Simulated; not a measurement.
# W: one candidate structure, part 2 of 3

Aim: relax W from this start, samarium (9R) type (R-3m, No. 166), and see where it ends.

DFT PBEsol, scalar-relativistic, plane waves, PAW. Earlier steps stand in the parts before.

**4. A loose first relaxation**

input.yaml reads:

```yaml
crystal:
  lattice:
    - [1.3780294086, 0.79560565, 7.3428409348]
    - [-1.3780294086, 0.79560565, 7.3428409348]
    - [0.0, -1.5912113, 7.3428409348]
  atoms:
    - { symbol: W, position: [0.0, 0.0, 0.0] }
    - { symbol: W, position: [0.2222856695, 0.2222856695, 0.2222856695] }
    - { symbol: W, position: [0.7777143305, 0.7777143305, 0.7777143305] }
basis:
  ecutwfc: 420
kpoints:
  mp_grid: { grid: [9, 9, 9] }
hamiltonian:
  xc: pbesol
scf:
  occupations: { method: gaussian, width: 0.1 }
  lower_state_search: "off"
output:
  forces: true
  stress: true
  eigenvalues: true
relax:
  adjacent_minimum: "off"
  f_tol: 0.04
  max_steps: 70
  cell: { stress_tol: 0.4 }
```

What it wrote:

```text
Warning: RAYON_NUM_THREADS=1 ignored (pool sized by the plan → 1); use --threads N
basis.fft_grid_basis auto: the FFT boxes are laid along the combinations [[1, 0, -1], [0, 1, -1], [0, 0, 1]] of the cell's own vectors, 2.756, 2.756 and 7.513 Å long. The dense box has 20×20×54 points. Along the cell's own vectors, as sized, it would have 54×54×54, 7.29 times as many. Of the 12 symmetry operations that the crystal satisfies within crystal.symmetry.tolerance (time reversal apart; of a slab, those that keep its plane) the dense box along the cell's own vectors carries 12, and the one as laid loses 8 of those. basis.fft_grid_basis: typed keeps the cell's own vectors: state it where this run's energies or levels are differenced outside the engine with another run's, or held beside a run that keeps those vectors.
Engine: dft, x86_64-unknown-linux-gnu
Pseudopotentials: kind: paw
Pseudopotential: W, paw, valence charge 14, recommended cutoff 420 eV (normal), W.paw
Functional definition: PBEsol
  exchange = pbesol_x
  correlation = pbesol_c
Crystal: 3 atoms, lattice volume = 48.303 Å³
Basis set: ecut = 420 eV, 949 PW (Γ), FFT grids on a1−a3, a2−a3, a3, exchange–correlation on 40×40×108 points (8 copies of the dense FFT grid, shifted against one another)
Bands: 26, of which v1, the nominal top of the filled ones, is band 21 counted from 1 (20 counted from 0)
Symmetry: 12 space group operations
Space group: R-3m (ITA 166), of the structure as read, at distance tolerance 3.6e-5 Å
k-points: 85 of 729
Non-local potential: W, projectors of the file, l = 0: 3, l = 1: 2, l = 2: 2, l = 3: 1
PAW form: soft (Blöchl's): semilocal exchange-correlation on the pseudo side does not see the compensation charge
PAW frozen core: W, regenerated for the run's functional, and the local potential with it (the file was generated under x = pbe(κ = 0.804, μ = 0.2195149727645171), c = pbe(β = 0.06672455060314922))
PAW one-centre angular grid: W, 590 points (default); XC on 64 Gauss nodes
Initial density: superposition of atomic densities (neutral atoms: chi_scale 0, normalization atom), corrected by the library's trained network
Initial wavefunctions: pseudopotential atomic-orbital guess
Functional: x = pbesol(κ = 0.804, μ = 0.12345679012345678), c = pbesol(β = 0.046)
SCF iter   1: F=—  HF=-30768.195147 eV  |F-HF|=—  |Δ(HF+E_count)|=         —  Δρ=6.74e-3  dr2=1.98e-2  ethr=1.77e-3  ⟨swp⟩=5.0  Hψ=9345  notcnv=0
preconditioner: auto → Kerker (q_TF=auto, 2.665 Å⁻¹)  [metal: Δε(μ)=0.004 eV  Ē_g=5.021 eV  σ=0.100 eV  W_gap=0.02  n_scr=12 (ndim 8)  ℏωp=22.7 eV  f_vac=0.000  D(μ)=4.00/eV (n_scr^D=44)]
SCF iter   2: F=—  HF=-30768.191672 eV  |F-HF|=—  |Δ(HF+E_count)|=   3.48e-3  Δρ=4.14e-3  dr2=7.66e-3  ethr=4.71e-5  ⟨swp⟩=1.1  Hψ=2907  notcnv=0
SCF iter   3: F=—  HF=-30768.189436 eV  |F-HF|=—  |Δ(HF+E_count)|=   2.24e-3  Δρ=5.04e-4  dr2=8.89e-5  ethr=1.82e-5  ⟨swp⟩=2.0  Hψ=2922  notcnv=0
SCF iter   4: F=—  HF=-30768.189413 eV  |F-HF|=—  |Δ(HF+E_count)|=   2.34e-5  Δρ=7.51e-5  dr2=1.27e-6  ethr=2.12e-7  ⟨swp⟩=2.2  Hψ=3119  notcnv=0
iter 5 did not close the SCF: its close was put off for the readings that it lacked (scf_convergence_deferred on its scf_iter line)
SCF iter   5: F=-30768.189413 eV  HF=-30768.189413 eV  |F-HF|=1.66e-8  |Δ(HF+E_count)|=   4.55e-8  Δρ=1.29e-5  dr2=5.76e-8  ethr=3.03e-9  ⟨swp⟩=2.4  Hψ=3405  notcnv=0
SCF iter   6: F=-30768.189413 eV  HF=-30768.189413 eV  |F-HF|=3.49e-10  |Δ(HF+E_count)|=   8.41e-9  Δρ=2.03e-6  dr2=1.26e-9  ethr=1.37e-10  ⟨swp⟩=3.8  Hψ=7833  notcnv=0
SCF 1 converged in 6 iterations: F = -30768.189413 eV  dr2 = 1.26e-9
relax step   1: F+E_penalty+E_count = -30768.18941260 eV  Δ(F+E_penalty+E_count) = +0.000e0 eV  max|allowed force component| = 9.639e-2 eV/Å  Δτ_max = 0.0000 Å  P = -1.460 GPa  Ω = 48.303 Å³  (6 SCF iters, dr2 threshold 1.00e-7 eV, accepted)
Crystal: 3 atoms, lattice volume = 46.947 Å³
Basis set: ecut = 420 eV, 899 PW (Γ), FFT grids on a1−a3, a2−a3, a3, exchange–correlation on 40×40×108 points (8 copies of the dense FFT grid, shifted against one another)
Initial density: handed on by an earlier stage of this run
Initial wavefunctions: those handed on with the density
iter 1 solved again at ethr=2.45e-4 eV; its pass at ethr=3.10e-3 eV (dr2=1.03e-1 eV) is discarded
SCF iter   1: F=—  HF=-30768.174699 eV  |F-HF|=—  |Δ(HF+E_count)|=         —  Δρ=8.02e-3  dr2=1.04e-1  ethr=2.45e-4  ⟨swp⟩=1.0  Hψ=12401  notcnv=0
preconditioner: auto → Kerker (q_TF=auto, 2.678 Å⁻¹)  [metal: Δε(μ)=0.019 eV  Ē_g=5.171 eV  σ=0.100 eV  W_gap=0.11  n_scr=12 (ndim 8)  ℏωp=23.0 eV  f_vac=0.000  D(μ)=3.61/eV (n_scr^D=44)]
SCF iter   2: F=—  HF=-30768.167087 eV  |F-HF|=—  |Δ(HF+E_count)|=   7.61e-3  Δρ=4.51e-3  dr2=3.46e-2  ethr=2.45e-4  ⟨swp⟩=1.0  Hψ=2210  notcnv=0
SCF iter   3: F=—  HF=-30768.163048 eV  |F-HF|=—  |Δ(HF+E_count)|=   4.04e-3  Δρ=4.52e-4  dr2=1.23e-4  ethr=8.25e-5  ⟨swp⟩=1.4  Hψ=2262  notcnv=0
SCF iter   4: F=—  HF=-30768.163035 eV  |F-HF|=—  |Δ(HF+E_count)|=   1.25e-5  Δρ=8.34e-5  dr2=3.57e-6  ethr=2.93e-7  ⟨swp⟩=2.0  Hψ=2993  notcnv=0
iter 5 did not close the SCF: its close was put off for the readings that it lacked (scf_convergence_deferred on its scf_iter line)
SCF iter   5: F=-30768.163035 eV  HF=-30768.163035 eV  |F-HF|=7.88e-8  |Δ(HF+E_count)|=   6.53e-7  Δρ=1.66e-5  dr2=1.53e-7  ethr=8.50e-9  ⟨swp⟩=2.0  Hψ=2973  notcnv=0
SCF iter   6: F=-30768.163035 eV  HF=-30768.163035 eV  |F-HF|=1.50e-9  |Δ(HF+E_count)|=   3.37e-8  Δρ=3.59e-6  dr2=4.65e-9  ethr=3.63e-10  ⟨swp⟩=4.3  Hψ=8318  notcnv=0
SCF 2 converged in 6 iterations: F = -30768.163035 eV  dr2 = 4.65e-9
relax step   2: F+E_penalty+E_count = -30768.16303479 eV  Δ(F+E_penalty+E_count) = +2.638e-2 eV  max|allowed force component| = 4.378e-1 eV/Å  Δτ_max = 0.0223 Å  P = +6.081 GPa  Ω = 46.947 Å³  energy of the carried Pulay correction = +4.754e-4 eV  (6 SCF iters, dr2 threshold 3.00e-7 eV, rejected (line search))
Crystal: 3 atoms, lattice volume = 47.941 Å³
Basis set: ecut = 420 eV, 937 PW (Γ), FFT grids on a1−a3, a2−a3, a3, exchange–correlation on 40×40×108 points (8 copies of the dense FFT grid, shifted against one another)
iter 1 solved again at ethr=1.72e-4 eV; its pass at ethr=3.10e-3 eV (dr2=7.23e-2 eV) is discarded
SCF iter   1: F=—  HF=-30768.201746 eV  |F-HF|=—  |Δ(HF+E_count)|=         —  Δρ=5.90e-3  dr2=7.14e-2  ethr=1.72e-4  ⟨swp⟩=1.1  Hψ=12075  notcnv=0
preconditioner: auto → Kerker (q_TF=auto, 2.669 Å⁻¹)  [metal: Δε(μ)=0.008 eV  Ē_g=5.071 eV  σ=0.100 eV  W_gap=0.05  n_scr=12 (ndim 8)  ℏωp=22.8 eV  f_vac=0.000  D(μ)=4.09/eV (n_scr^D=50)]
SCF iter   2: F=—  HF=-30768.197175 eV  |F-HF|=—  |Δ(HF+E_count)|=   4.57e-3  Δρ=3.28e-3  dr2=2.26e-2  ethr=1.70e-4  ⟨swp⟩=1.0  Hψ=2210  notcnv=0
SCF iter   3: F=—  HF=-30768.194807 eV  |F-HF|=—  |Δ(HF+E_count)|=   2.37e-3  Δρ=3.58e-4  dr2=1.05e-4  ethr=5.38e-5  ⟨swp⟩=1.2  Hψ=2237  notcnv=0
SCF iter   4: F=—  HF=-30768.194762 eV  |F-HF|=—  |Δ(HF+E_count)|=   4.47e-5  Δρ=7.58e-5  dr2=6.91e-6  ethr=2.50e-7  ⟨swp⟩=2.0  Hψ=2991  notcnv=0
SCF iter   5: F=—  HF=-30768.194766 eV  |F-HF|=—  |Δ(HF+E_count)|=   3.83e-6  Δρ=1.73e-5  dr2=2.13e-7  ethr=1.65e-8  ⟨swp⟩=2.0  Hψ=2944  notcnv=0
SCF iter   6: F=—  HF=-30768.194765 eV  |F-HF|=—  |Δ(HF+E_count)|=   2.98e-7  Δρ=3.30e-6  dr2=5.77e-9  ethr=5.06e-10  ⟨swp⟩=2.0  Hψ=2625  notcnv=0
SCF iter   7: F=-30768.194765 eV  HF=-30768.194765 eV  |F-HF|=1.06e-10  |Δ(HF+E_count)|=   1.81e-9  Δρ=5.58e-7  dr2=1.69e-10  ethr=4.57e-12  ⟨swp⟩=5.8  Hψ=7733  notcnv=0
SCF 3 converged in 7 iterations: F = -30768.194765 eV  dr2 = 1.69e-10
relax step   3: F+E_penalty+E_count = -30768.19476549 eV  Δ(F+E_penalty+E_count) = -5.353e-3 eV  max|allowed force component| = 1.803e-3 eV/Å  Δτ_max = 0.0043 Å  P = +0.287 GPa  Ω = 47.941 Å³  energy of the carried Pulay correction = +1.255e-4 eV  (7 SCF iters, accepted)
Basis set: ecut = 420 eV, 937 PW (Γ), FFT grids on a1−a3, a2−a3, a3, exchange–correlation on 40×40×100 points (8 copies of the dense FFT grid, shifted against one another)
Initial wavefunctions: pseudopotential atomic-orbital guess (no wavefunctions were taken with the density)
iter 1 solved again at ethr=1.16e-8 eV; its pass at ethr=3.10e-3 eV (dr2=4.87e-6 eV) is discarded
SCF iter   1: F=—  HF=-30768.194638 eV  |F-HF|=—  |Δ(HF+E_count)|=         —  Δρ=2.56e-5  dr2=4.14e-8  ethr=1.16e-8  ⟨swp⟩=3.7  Hψ=15596  notcnv=0
preconditioner: auto → Kerker (q_TF=auto, 2.669 Å⁻¹)  [metal: Δε(μ)=0.015 eV  Ē_g=5.064 eV  σ=0.100 eV  W_gap=0.08  n_scr=12 (ndim 8)  ℏωp=22.8 eV  f_vac=0.000  D(μ)=4.32/eV (n_scr^D=50)]
SCF iter   2: F=—  HF=-30768.194640 eV  |F-HF|=—  |Δ(HF+E_count)|=   2.72e-6  Δρ=1.35e-5  dr2=1.14e-8  ethr=9.86e-11  ⟨swp⟩=2.2  Hψ=3100  notcnv=0
iter 3 did not close the SCF: its close was put off for the readings that it lacked (scf_convergence_deferred on its scf_iter line)
SCF iter   3: F=-30768.194640 eV  HF=-30768.194640 eV  |F-HF|=1.82e-11  |Δ(HF+E_count)|=   3.25e-9  Δρ=6.00e-7  dr2=5.47e-11  ethr=2.72e-11  ⟨swp⟩=2.0  Hψ=4021  notcnv=0
iter 4 did not close the SCF: its close was put off for the readings that it lacked (scf_convergence_deferred on its scf_iter line)
SCF iter   4: F=-30768.194640 eV  HF=-30768.194640 eV  |F-HF|=1.09e-11  |Δ(HF+E_count)|=  1.46e-11  Δρ=8.79e-8  dr2=2.33e-12  ethr=1.00e-12  ⟨swp⟩=1.0  Hψ=2210  notcnv=0
iter 5 did not close the SCF: its close was put off for the readings that it lacked (scf_convergence_deferred on its scf_iter line)
SCF iter   5: F=-30768.194640 eV  HF=-30768.194640 eV  |F-HF|=7.28e-12  |Δ(HF+E_count)|=  7.28e-12  Δρ=2.24e-8  dr2=2.22e-13  ethr=1.00e-12  ⟨swp⟩=1.0  Hψ=2210  notcnv=0
iter 6 did not close the SCF: its close was put off for the readings that it lacked (scf_convergence_deferred on its scf_iter line)
SCF iter   6: F=-30768.194640 eV  HF=-30768.194640 eV  |F-HF|=2.18e-11  |Δ(HF+E_count)|=  3.64e-12  Δρ=4.18e-9  dr2=8.59e-15  ethr=1.00e-12  ⟨swp⟩=1.0  Hψ=2210  notcnv=0
SCF iter   7: F=-30768.194640 eV  HF=-30768.194640 eV  |F-HF|=0.00e0  |Δ(HF+E_count)|=  1.09e-11  Δρ=8.35e-10  dr2=4.79e-16  ethr=1.00e-12  ⟨swp⟩=1.0  Hψ=4760  notcnv=0
SCF 4 converged in 7 iterations: F = -30768.194640 eV  dr2 = 4.79e-16
relax step   4: F+E_penalty+E_count = -30768.19464046 eV  Δ(F+E_penalty+E_count) = +1.250e-4 eV  max|allowed force component| = 1.798e-3 eV/Å  Δτ_max = 0.0000 Å  P = +0.286 GPa  Ω = 47.941 Å³  stress off target by 3.73e-1 GPa  SCF on the basis re-selected at this cell (its energy is not comparable with the rows above)  (7 SCF iters)
basis re-selected at this cell: Δ(F+E_penalty+E_count) = +1.250e-4 eV, ΔP = -0.001 GPa vs the last step (what re-selecting the basis moved, of the pressure what is left beyond the Pulay correction that the steps carried, after the strain that the cell walked since its last selection, with what the two solves' SCF thresholds leave and, on support functions, any second-order correction that the steps lacked; it is no measure of the basis error at this ecutwfc). The dense FFT grid was sized anew with the basis: this SCF ran on 20×20×50 points, the steps before it on 20×20×54, so part of this shift can come from that change (see relax.cell in the input reference). This SCF's stress stands 3.73e-1 GPa from its target on what of the cell is left free (relax.cell.stress_tol is 4.00e-1 GPa) and its largest allowed force component is 1.80e-3 eV/Å (relax.f_tol is 4.00e-2 eV/Å): within both
SCF converged after 7 iterations
Free energy (F): -30768.194640 eV
Harris-Foulkes:  -30768.194640 eV  (|F-HF|=0.00e0)
Internal energy: -30768.173035 eV  (E = F + TS)
E sigma→0 (E₀):  -30768.183838 eV
Entropy (-TS):   -0.021605 eV (-7.202 meV/atom)
Fermi energy:    21.905503 eV
--- Per-component energies (eV) ---
  E_band       = -254.856024
  E_kinetic    = 1351.486946
  E_local      = -1833.726358  (includes V_loc(G=0)·N_el)
  E_nonlocal   = 10.876514
  E_hartree    = 656.769237
  E_xc         = -795.267335
  E_vxc        = -715.440903  (∫ρ·V_xc dr)
  E_paw        = -25308.460980  (= ΣΔE_a)
  E_vpaw       = -381.590511  (= ΣTr[D̂ρ^β])
  E_aug_tail   = -0.000186  (compensation charges beyond the density's cutoff)
  E_ewald      = -4850.516250
  E_core_change = 0.665377  (= ΣΔE_core)
  E_smearing   = -0.021605  (= −TS)
  E_closure    = -0.000000  (closes the sum)
  Σ components = -30768.194640   (vs F -30768.194640, Δ=0.00e0)
--- Forces (eV/Å), atoms counted from 1 ---
  atom   1  W     -0.00000000    -0.00000000     0.00000000
  atom   2  W     -0.00000000    -0.00000000     0.00179759
  atom   3  W      0.00000000     0.00000000    -0.00179759
  max |Σ_I F_I| component: 1.36e-31 eV/Å
--- Stress (GPa, compression-positive) ---
        0.242677       0.000000      -0.000000
        0.000000       0.242677      -0.000000
       -0.000000      -0.000000       0.373300
  P = ⅓ Tr σ = 0.2862 GPa (2.862 kbar)
--- Band table (eV; the first three rows and the last of 85) ---
  k-point 0: bands = ["-51.7362", "-51.6803", "-51.6510", "-16.3283", "-16.3212", "-15.5200", "-15.3534", "-15.3534", "-15.3383", "-15.3383", "-15.2575", "-15.2575", "12.6469", "15.4820", "15.4864", "20.1895", "20.2265", "20.2808", "21.2930", "21.2930", "21.4732", "21.4732", "21.8735", "21.8735", "24.0276", "24.0276"]
  k-point 1: bands = ["-51.7213", "-51.6690", "-51.6392", "-16.3277", "-16.2660", "-15.5321", "-15.4980", "-15.4711", "-15.4075", "-15.3917", "-15.3744", "-15.2847", "13.1706", "15.9137", "16.1015", "19.6172", "19.8216", "20.3523", "20.8614", "21.2960", "21.6214", "21.7383", "21.9539", "22.3045", "23.3824", "23.6472"]
  k-point 2: bands = ["-51.6828", "-51.6404", "-51.6096", "-16.2823", "-16.2141", "-15.8489", "-15.7997", "-15.7401", "-15.5527", "-15.4848", "-15.4652", "-15.3553", "14.5124", "16.7708", "17.3103", "18.7294", "18.9834", "20.0131", "20.4466", "20.8824", "21.6158", "22.5068", "22.7468", "23.0875", "23.2859", "23.8429"]
  k-point 84: bands = ["-51.7086", "-51.6915", "-51.6294", "-16.5276", "-15.8340", "-15.7867", "-15.5202", "-15.4294", "-15.4136", "-15.4055", "-15.3349", "-15.3024", "14.1089", "14.2484", "16.4152", "19.7451", "19.9556", "20.7299", "20.8540", "21.2797", "21.4854", "21.7290", "22.0093", "22.1973", "24.0225", "24.1482"]
--- Relaxed structure (3 steps of the walk, 2 accepted, 1 SCFs on fresh bases) ---
  F+E_penalty+E_count = -30768.19464046 eV   max|allowed force component| = 1.798e-3 eV/Å   (the final SCF, on the basis selected at the relaxed cell)
  cell:  # Å, volume = 47.9412 Å³
    - [1.3798908842552566, 0.7966803734770825, 7.268237789330762]
    - [-1.3798908842552566, 0.7966803734770825, 7.268237789330762]
    - [-8.414812333223352e-35, -1.593360746954165, 7.268237789330762]
  atoms:
    - { symbol: W, position: [8.188858062591888e-35, -1.128456127152217e-35, -7.060401935439671e-35] }
    - { symbol: W, position: [0.22248256815776987, 0.22248256815776987, 0.22248256815776987] }
    - { symbol: W, position: [0.7775174318422304, 0.7775174318422304, 0.7775174318422304] }
```

Run time: 24 s. Hardware: 1 thread of an x86-64 CPU, shared host; peak memory 0.45 GiB.

Relaxation path:

```csv
step,E - E(step 1) (eV/cell),largest force component (eV/Å),pressure (GPa),volume (Å³)
1,0.0000,0.0964,-1.46,48.30
2,0.0264,0.4378,6.08,46.95
3,-0.0054,0.0018,0.29,47.94
4,-0.0052,0.0018,0.29,47.94
```

Step 1 is the start. Step 4 repeats the geometry before it on a plane-wave basis chosen anew for that cell, so its energy need not be comparable with the rows above. The walk judges its steps with a correction for the finite basis (Pulay term) that this column leaves out, so accepted steps can climb here and lower ones be refused.

Lengths and angles in the start's conventional setting:

|  | before | after | change |
| --- | --- | --- | --- |
| a (Å) | 2.756 | 2.760 | +0.1 % |
| b (Å) | 2.756 | 2.760 | +0.1 % |
| c (Å) | 22.029 | 21.805 | -1.0 % |
| volume (Å³/atom) | 16.10 | 15.98 | -0.7 % |
| shortest distance (Å) | 2.756 | 2.760 | +0.1 % |
| space group (0.01 Å) | R-3m | R-3m | same |

The run keeps the 12 symmetry operations of the start, so it could not have lowered the symmetry.

[end of part 2 of 3]
